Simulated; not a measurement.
Write a Python script for the program through its Python package that makes a geometry optimisation of CH7BOSi, SMILES CB(O)[SiH3]. Level of theory: B3LYP, def2-SVP basis, multiplicity 1.

Input file `ch7bosi.xyz`:
```text
11

C    -1.02070    1.01770    0.37920
B    -0.31760   -0.32940    0.22230
O    -0.82410   -1.49930    0.93470
Si    1.31480   -0.46040   -0.93420
H    -0.36800    1.81750    0.75160
H    -1.43890    1.40470   -0.62790
H    -1.90240    0.95600    1.06400
H    -0.26880   -1.45910    1.80580
H     2.40540   -0.87620   -0.09090
H     1.51840    0.83640   -1.52370
H     0.96750   -1.46500   -1.96020
```

The script, `run_opt.py`:
```python
"""Relax the CH7BOSi molecule."""

import argparse
import itertools

import dft as az
from ase.data import atomic_numbers, covalent_radii
import numpy as np

parser = argparse.ArgumentParser(description="Relax the CH7BOSi molecule.")
parser.add_argument("--basis", required=True, help="basis")
parser.add_argument("--xc", default="B3LYP", help="exchange-correlation functional")
args = parser.parse_args()

mol = az.Crystal.molecule_from_extxyz("ch7bosi.xyz")

model = (
    mol.calculation()
    .basis(gaussian=args.basis)
    .functional(args.xc)
)
symbols = [site.symbol for site in mol.cartesian_sites]
start = np.array([site.position_ang for site in mol.cartesian_sites], dtype=float)
def progress(event):
    if event["event"] == "relax_step":
        row = event["data"]
        print(f"step {row['step']:3d}  E = {row['lagrangian_ev']:.6f} eV  largest force component {row['allowed_force_max_ev_ang']:.4f} eV/A")


rep = model.relax(force_tolerance=0.01).session().plan().execute(on_event=progress).report
end = np.array(rep["positions_ang"])

for key in ("converged", "free_energy_ev", "reference_energy_ev", "n_frozen", "n_occupied", "n_virtual"):
    print(f"{key:22s} {rep[key]}")

# pairs closer than 1.2 times the sum of covalent radii, before or after
radius = [covalent_radii[atomic_numbers[s]] for s in symbols]
span = lambda where, i, j: np.linalg.norm(where[i] - where[j])
bonded = [(i, j) for i, j in itertools.combinations(range(len(symbols)), 2) if min(span(start, i, j), span(end, i, j)) < 1.2 * (radius[i] + radius[j])]
print("pair        before    after (A)")
for i, j in bonded:
    print(f"{symbols[i]}{i}-{symbols[j]}{j}".ljust(10), f"{span(start, i, j):8.4f} {span(end, i, j):8.4f}")

charges = rep["charge_distribution"]
dipole = np.array(charges["dipole_moment_e_ang"]) * 4.803205
print("dipole (D): {:.3f} {:.3f} {:.3f}, length {:.3f}".format(*dipole, np.linalg.norm(dipole)))
print("atom  Mulliken   Lowdin")
for symbol, m, l in zip(symbols, charges["mulliken_charges_e"], charges["lowdin_charges_e"]):
    print(f"{symbol:4s} {m:9.3f} {l:8.3f}")
with open("ch7bosi_opt.xyz", "w") as handle:
    handle.write(f"{len(symbols)}\nrelaxed CH7BOSi\n")
    handle.writelines(f"{s:2s} {x:11.6f} {y:11.6f} {z:11.6f}\n" for s, (x, y, z) in zip(symbols, end))
```

```console
$ python run_opt.py --basis def2-SVP
step   1  E = -11747.571475 eV  largest force component 2.2794 eV/A
step   2  E = -11747.963484 eV  largest force component 1.4850 eV/A
step   3  E = -11748.134554 eV  largest force component 1.2278 eV/A
step   4  E = -11748.381892 eV  largest force component 1.1816 eV/A
step   5  E = -11748.625453 eV  largest force component 0.6324 eV/A
step   6  E = -11748.691006 eV  largest force component 0.2531 eV/A
step   7  E = -11748.685404 eV  largest force component 0.3660 eV/A
step   8  E = -11748.700689 eV  largest force component 0.1726 eV/A
step   9  E = -11748.702966 eV  largest force component 0.1107 eV/A
step  10  E = -11748.707983 eV  largest force component 0.1010 eV/A
step  11  E = -11748.703471 eV  largest force component 0.2599 eV/A
step  12  E = -11748.709515 eV  largest force component 0.0610 eV/A
step  13  E = -11748.712127 eV  largest force component 0.0767 eV/A
step  14  E = -11748.713281 eV  largest force component 0.0828 eV/A
step  15  E = -11748.714613 eV  largest force component 0.0854 eV/A
step  16  E = -11748.715974 eV  largest force component 0.1020 eV/A
step  17  E = -11748.716873 eV  largest force component 0.0881 eV/A
step  18  E = -11748.717734 eV  largest force component 0.0527 eV/A
step  19  E = -11748.718209 eV  largest force component 0.0267 eV/A
step  20  E = -11748.718445 eV  largest force component 0.0180 eV/A
step  21  E = -11748.718529 eV  largest force component 0.0110 eV/A
step  22  E = -11748.718579 eV  largest force component 0.0067 eV/A
step  23  E = -11748.718631 eV  largest force component 0.0083 eV/A
step  24  E = -11748.718687 eV  largest force component 0.0164 eV/A
step  25  E = -11748.718714 eV  largest force component 0.0293 eV/A
step  26  E = -11748.718743 eV  largest force component 0.0291 eV/A
step  27  E = -11748.718809 eV  largest force component 0.0027 eV/A
step  28  E = -11748.718826 eV  largest force component 0.0039 eV/A
converged              True
free_energy_ev         -11748.719079914074
reference_energy_ev    -11748.719079914074
n_frozen               0
n_occupied             [20, 20]
n_virtual              [75, 75]
pair        before    after (A)
C0-B1        1.5276   1.5739
C0-H4        1.0974   1.1053
C0-H5        1.1571   1.1051
C0-H6        1.1181   1.1020
B1-O2        1.4604   1.3594
B1-Si3       2.0048   2.0564
O2-H7        1.0338   0.9659
Si3-H8       1.4399   1.5015
Si3-H9       1.4390   1.4972
Si3-H10      1.4773   1.4973
dipole (D): 0.106 -0.526 0.453, length 0.702
atom  Mulliken   Lowdin
C       -0.027    0.010
B       -0.121   -0.542
O       -0.081    0.354
Si       0.216    0.307
H        0.036    0.034
H        0.035    0.033
H        0.032    0.021
H        0.187    0.002
H       -0.107   -0.081
H       -0.085   -0.068
H       -0.085   -0.068
```

File `ch7bosi_opt.xyz` afterwards:
```text
11
relaxed CH7BOSi
C    -1.274417    1.020088    0.271269
B    -0.263333   -0.171274    0.460025
O    -0.449657   -0.992580    1.527106
Si    1.290524   -0.486328   -0.849602
H    -0.739350    1.987143    0.284712
H    -1.762252    0.966371   -0.718852
H    -2.055825    1.041293    1.048073
H     0.196406   -1.706944    1.600157
H     2.109896   -1.680791   -0.454188
H     2.214781    0.690282   -0.904360
H     0.798826   -0.724359   -2.243640
```

What to keep in mind:
- The settings weren't tested for convergence.
- The end point is the stationary point reached from this start; no frequency run checks that it is a minimum, and the basis set is modest.
- The Löwdin charges here are taken after orthogonalising the functions within each atom; they differ from plain Löwdin charges, and their signs can be unphysical.
- b3lyp holds the VWN-RPA fit, as in Gaussian; the form of ORCA and Turbomole is b3lyp5.
- Timing: 2 min on 1 thread of Intel(R) Xeon(R) Platinum 8259CL CPU @ 2.50GHz (Skylake/Cascade Lake) (shared host), peak memory 0.27 GiB.

(A comment or docstring line of the script was reworded after the run, the code is as it ran; lines on the test bed's own set-up are left out of the output.)
